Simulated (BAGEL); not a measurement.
# CH6B2O (SMILES BCOB): RI-MP2/cc-pVDZ (density fitting with qzvpp-jkfit)

What is the energy change on altering one bond length of CH6B2O at RI-MP2/cc-pVDZ (density fitting with qzvpp-jkfit)? 

The calculation is run with BAGEL 1.2.2.

### 1 The system as given

CH6B2O has 10 atoms, charge 0, and is taken as a singlet. As SMILES, `BCOB`. Geometry: relaxed at GFN2-xTB. This is one conformer, not always the lowest.

Bond lengths: B1–C2 1.569 Å, C2–O3 1.421 Å, O3–B4 1.319 Å, B1–H5 1.167 Å, B1–H6 1.166 Å, C2–H7 1.101 Å, C2–H8 1.099 Å, B4–H9 1.173 Å, B4–H10 1.185 Å. Some angles: B1–C2–O3 116.6°, C2–O3–B4 124.4°, B1–C2–H7 108.0°, B1–C2–H8 110.8°, O3–C2–H7 109.4°, O3–C2–H8 106.2°, C2–B1–H5 117.8°, C2–B1–H6 120.8°, O3–B4–H9 115.4°, O3–B4–H10 122.9°.

### 2 A single-point energy at RI-MP2/cc-pVDZ (density fitting with qzvpp-jkfit)

Input file input.json:

```json
{ "bagel" : [

{
  "title" : "molecule",
  "basis" : "cc-pvdz.json",
  "df_basis" : "qzvpp-jkfit",
  "angstrom" : "true",
  "geometry" : [
    { "atom" : "B", "xyz" : [      -0.714780,      -1.414140,       0.043980 ] },
    { "atom" : "C", "xyz" : [      -0.610500,       0.028570,      -0.564410 ] },
    { "atom" : "O", "xyz" : [       0.685350,       0.610680,      -0.600540 ] },
    { "atom" : "B", "xyz" : [       1.292280,       1.143570,       0.442450 ] },
    { "atom" : "H", "xyz" : [      -1.758260,      -1.936750,       0.031720 ] },
    { "atom" : "H", "xyz" : [       0.222690,      -1.940870,       0.495890 ] },
    { "atom" : "H", "xyz" : [      -1.290830,       0.685870,      -0.000880 ] },
    { "atom" : "H", "xyz" : [      -0.982530,       0.044050,      -1.598000 ] },
    { "atom" : "H", "xyz" : [       2.369850,       1.559220,       0.238780 ] },
    { "atom" : "H", "xyz" : [       0.786720,       1.219780,       1.511010 ] }
  ]
},

{
  "title" : "hf"
},

{
  "title" : "mp2",
  "ncore" : 4
}

]}
```

The basis set cc-pVDZ is read from a file made from the Basis Set Exchange's data (not shown).

Run with:

```bash
$ BAGEL_NUM_THREADS=1 BAGEL input.json > input.out
```

The log of the run:

```text
* using 1 threads per process

  ===============================================================
  ===============================================================

  *** Geometry ***

  { "atom" : "B", "xyz" : [     -1.350738,     -2.672337,      0.083110 ] },
  { "atom" : "C", "xyz" : [     -1.153678,      0.053989,     -1.066580 ] },
  { "atom" : "O", "xyz" : [      1.295124,      1.154018,     -1.134856 ] },
  { "atom" : "B", "xyz" : [      2.442055,      2.161034,      0.836109 ] },
  { "atom" : "H", "xyz" : [     -3.322630,     -3.659927,      0.059942 ] },
  { "atom" : "H", "xyz" : [      0.420823,     -3.667713,      0.937096 ] },
  { "atom" : "H", "xyz" : [     -2.439315,      1.296106,     -0.001663 ] },
  { "atom" : "H", "xyz" : [     -1.856713,      0.083242,     -3.019782 ] },
  { "atom" : "H", "xyz" : [      4.478367,      2.946499,      0.451229 ] },
  { "atom" : "H", "xyz" : [      1.486685,      2.305050,      2.855395 ] },

  Number of auxiliary basis functions:      410

  Since a DF basis is specified, we compute 2- and 3-index integrals:
    o Being stored without compression. Storage requirement is 0.024 GB

  Number of basis functions:       86
  Number of electrons      :       30

    * METHOD: MOLECULE                             0.16

  *** RHF ***

  === Nuclear Repulsion ===
   102.9602261903

      * DIIS with orbital gradients will be used.

  === RHF iteration (cc-pvdz.json) ===
      0       -165.43475164          0.01446230           0.04
      1       -165.55180647          0.00915739           0.04
      2       -165.59596766          0.00181039           0.04
      3       -165.59852955          0.00036555           0.04
      4       -165.59860595          0.00008895           0.04
      5       -165.59861180          0.00002696           0.04
      6       -165.59861238          0.00000936           0.04
      7       -165.59861246          0.00000175           0.04
      8       -165.59861246          0.00000086           0.04
      9       -165.59861246          0.00000027           0.04
     10       -165.59861246          0.00000007           0.04
     11       -165.59861246          0.00000002           0.04
     12       -165.59861246          0.00000001           0.04
    * SCF iteration converged.

    * Permanent dipole moment:
           (    0.658356,     0.214832,    -0.021524) a.u.

    * METHOD: HF                                   0.63

  *** RHF ***

  === Nuclear Repulsion ===
   102.9602261903

      * DIIS with orbital gradients will be used.

  === RHF iteration (cc-pvdz.json) ===
      0       -165.59861246          0.00000000           0.04
    * SCF iteration converged.

    * Permanent dipole moment:
           (    0.658355,     0.214832,    -0.021524) a.u.

  === DF-MP2 calculation ===

    * freezing 4 orbitals
    * 3-index integral transformation done
    * assembly done

      MP2 correlation energy:   -0.4900536751      0.04

      MP2 total energy:       -166.0886661333

    * METHOD: MP2                                  0.13

  ===============================================================
```

Run time: 1.1 s. Hardware: 1 thread of Arm Neoverse V2, shared host; peak memory 0.1 GiB.

### 3 The distorted shape

Input file job.json:

```json
{ "bagel": [

{
  "title": "molecule",
  "basis": "cc-pvdz.json",
  "df_basis": "qzvpp-jkfit",
  "angstrom": true,
  "geometry": [
    { "atom": "B", "xyz": [   -0.730422,   -1.630553,    0.135241 ] },
    { "atom": "C", "xyz": [   -0.610500,    0.028570,   -0.564410 ] },
    { "atom": "O", "xyz": [    0.685350,    0.610680,   -0.600540 ] },
    { "atom": "B", "xyz": [    1.292280,    1.143570,    0.442450 ] },
    { "atom": "H", "xyz": [   -1.773902,   -2.153163,    0.122981 ] },
    { "atom": "H", "xyz": [    0.207048,   -2.157283,    0.587151 ] },
    { "atom": "H", "xyz": [   -1.290830,    0.685870,   -0.000880 ] },
    { "atom": "H", "xyz": [   -0.982530,    0.044050,   -1.598000 ] },
    { "atom": "H", "xyz": [    2.369850,    1.559220,    0.238780 ] },
    { "atom": "H", "xyz": [    0.786720,    1.219780,    1.511010 ] }
  ]
},
{
  "title": "hf"
},
{
  "title": "mp2",
  "ncore": 4
}

]}
```

The basis set cc-pVDZ is read from a file made from the Basis Set Exchange's data (not shown).

Run with:

```bash
$ BAGEL_NUM_THREADS=1 BAGEL job.json > job.out
```

The log of the run:

```text
* using 1 threads per process

  ===============================================================
  ===============================================================

  *** Geometry ***

  { "atom" : "B", "xyz" : [     -1.380298,     -3.081299,      0.255568 ] },
  { "atom" : "C", "xyz" : [     -1.153678,      0.053989,     -1.066580 ] },
  { "atom" : "O", "xyz" : [      1.295124,      1.154018,     -1.134856 ] },
  { "atom" : "B", "xyz" : [      2.442055,      2.161034,      0.836109 ] },
  { "atom" : "H", "xyz" : [     -3.352189,     -4.068888,      0.232400 ] },
  { "atom" : "H", "xyz" : [      0.391264,     -4.076674,      1.109555 ] },
  { "atom" : "H", "xyz" : [     -2.439315,      1.296106,     -0.001663 ] },
  { "atom" : "H", "xyz" : [     -1.856713,      0.083242,     -3.019782 ] },
  { "atom" : "H", "xyz" : [      4.478367,      2.946499,      0.451229 ] },
  { "atom" : "H", "xyz" : [      1.486685,      2.305050,      2.855395 ] },

  Number of auxiliary basis functions:      410

  Since a DF basis is specified, we compute 2- and 3-index integrals:
    o Being stored without compression. Storage requirement is 0.024 GB

  Number of basis functions:       86
  Number of electrons      :       30

    * METHOD: MOLECULE                             0.16

  *** RHF ***

  === Nuclear Repulsion ===
   100.0138155857

      * DIIS with orbital gradients will be used.

  === RHF iteration (cc-pvdz.json) ===
      0       -165.42089442          0.01395078           0.04
      1       -165.53257292          0.00917753           0.04
      2       -165.57823654          0.00169850           0.04
      3       -165.58058709          0.00028118           0.04
      4       -165.58063817          0.00007594           0.04
      5       -165.58064260          0.00002348           0.04
      6       -165.58064310          0.00000892           0.04
      7       -165.58064318          0.00000187           0.04
      8       -165.58064318          0.00000085           0.04
      9       -165.58064318          0.00000031           0.04
     10       -165.58064318          0.00000007           0.04
     11       -165.58064318          0.00000002           0.04
     12       -165.58064318          0.00000001           0.04
    * SCF iteration converged.

    * Permanent dipole moment:
           (    0.657767,     0.359954,    -0.086138) a.u.

    * METHOD: HF                                   0.63

  *** RHF ***

  === Nuclear Repulsion ===
   100.0138155857

      * DIIS with orbital gradients will be used.

  === RHF iteration (cc-pvdz.json) ===
      0       -165.58064318          0.00000000           0.04
    * SCF iteration converged.

    * Permanent dipole moment:
           (    0.657767,     0.359954,    -0.086139) a.u.

  === DF-MP2 calculation ===

    * freezing 4 orbitals
    * 3-index integral transformation done
    * assembly done

      MP2 correlation energy:   -0.4910384994      0.03

      MP2 total energy:       -166.0716816827

    * METHOD: MP2                                  0.13

  ===============================================================
```

Run time: 1.1 s. Hardware: 1 thread of Arm Neoverse V2, shared host; peak memory 0.1 GiB.

### 4 Outcome

At RI-MP2/cc-pVDZ (density fitting with qzvpp-jkfit), 4 core orbitals frozen:

| quantity | value |
| --- | --- |
| first shape: total energy | -166.08867 Eh |
| first shape: correlation energy (4 core orbitals frozen) | -490.1 mEh |
| distorted shape: total energy | -166.07168 Eh |
| distorted shape: correlation energy (4 core orbitals frozen) | -491.0 mEh |
| energy change with the B1–C2 bond stretched from 1.569 to 1.805 Å | 0.462 eV |

What this shows: With the B1–C2 bond stretched from 1.569 to 1.805 Å the energy rises by 0.46 eV (10.7 kcal/mol). The first shape isn't relaxed at this level, so the change isn't measured from a minimum.
